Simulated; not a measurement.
**Si2Sn: one candidate of a structure search**

Aim: relax a trial structure of Si2Sn and see where it ends.

Program: an electronic-structure code. Level of theory: DFT PBE, scalar-relativistic, plane waves, PAW. These are calculated values, not measurements.

### 1 Starting point

It takes space group P-3m1 (No. 164, trigonal). Conventional cell: a = 3.021 Å, b = 3.021 Å, c = 7.399 Å, α = 90.00°, β = 90.00°, γ = 120.00°. Si (site symmetry 3m) is surrounded by 3 Sn at 3.02 Å and 9 Si at 3.02 Å. Sn (site symmetry -3m) has 6 Si at 3.02 Å and 6 Sn at 3.02 Å as nearest neighbours.

Coordinates:

```
Si Sn
1.0
     3.02060    0.00000    0.00000
    -1.51030    2.61592    0.00000
     0.00000    0.00000    7.39893
Si Sn
2 1
Direct
  0.33333 0.66667 0.66667
  0.66667 0.33333 0.33333
  0.00000 0.00000 0.00000
```


### 2 A first look at the guess

The input, input.yaml:

```yaml
crystal:
  lattice:
    - [3.02059938, 0.0, 0.0]
    - [-1.51029969, 2.61591579, 0.0]
    - [0.0, 0.0, 7.39892719]
  atoms:
    - { symbol: Si, position: [0.33333333, 0.66666667, 0.66666667] }
    - { symbol: Si, position: [0.66666667, 0.33333333, 0.33333333] }
    - { symbol: Sn, position: [0.0, 0.0, 0.0] }
basis:
  ecutwfc: 420
kpoints:
  mp_grid: { grid: [6, 6, 4] }
hamiltonian:
  xc: pbe
scf:
  occupations: { method: gaussian, width: 0.1 }
  lower_state_search: "off"
output:
  forces: true
  stress: true
  eigenvalues: true
```

Started as:

```bash
dft run input.yaml --threads 1 --pin off --max-ram 2560MiB --backend cpu --events-out ev --progress --plain --runs-dir out
```

Log, cut to the lines that bear on the results:

```text
Warning: RAYON_NUM_THREADS=1 ignored (pool sized by the plan → 1); use --threads N
[...]
Pseudopotentials: kind: paw
Pseudopotential: Si, paw, valence charge 4, recommended cutoff 420 eV (normal), Si.paw
Pseudopotential: Sn, paw, valence charge 14, recommended cutoff 420 eV (normal), Sn.paw
Functional definition: PBE
[...]
Crystal: 3 atoms, lattice volume = 58.464 Å³
Basis set: ecut = 420 eV, 1081 PW (Γ), exchange–correlation on 48×48×100 points (8 copies of the dense FFT grid, shifted against one another)
Bands: 15, of which v1, the nominal top of the filled ones, is band 11 counted from 1 (10 counted from 0)
Symmetry: 12 space group operations
Space group: P-3m1 (ITA 164), of the structure as read, at distance tolerance 3.9e-5 Å
[...]
SCF converged after 7 iterations
Free energy (F): -7293.573661 eV
[...]
E sigma→0 (E₀):  -7293.565586 eV
Entropy (-TS):   -0.016149 eV (-5.383 meV/atom)
Fermi energy:    10.290846 eV
[...]
--- Forces (eV/Å), atoms counted from 1 ---
  atom   1  Si    -0.00000000     0.00000000    -1.22537912
  atom   2  Si     0.00000000     0.00000000     1.22537912
  atom   3  Sn    -0.00000000    -0.00000000     0.00000000
[...]
--- Stress (GPa, compression-positive) ---
        5.177043       0.000000       0.000000
        0.000000       5.177043      -0.000000
        0.000000       0.000000      -0.318293
  P = ⅓ Tr σ = 3.3453 GPa (33.453 kbar)
--- Band table (eV; the first three rows and the last of 24) ---
  k-point 0: bands = ["-11.5917", "-11.5735", "-11.5735", "-11.3080", "-11.3080", "-2.4863", "0.4561", "0.4799", "8.5474", "8.8208", "16.6412", "16.6412", "17.1443", "17.1443", "19.0226"]
[...]
```

Run time: 1.6 s. Hardware: 1 thread of Arm Neoverse V1, shared host; peak memory 0.31 GiB.

From the probe: pressure 3.3 GPa, largest force 1.23 eV/Å, gap on this mesh none (metal). A guess like this is first relaxed loosely on the coarse mesh.

(Continued in part 2 of 3.)
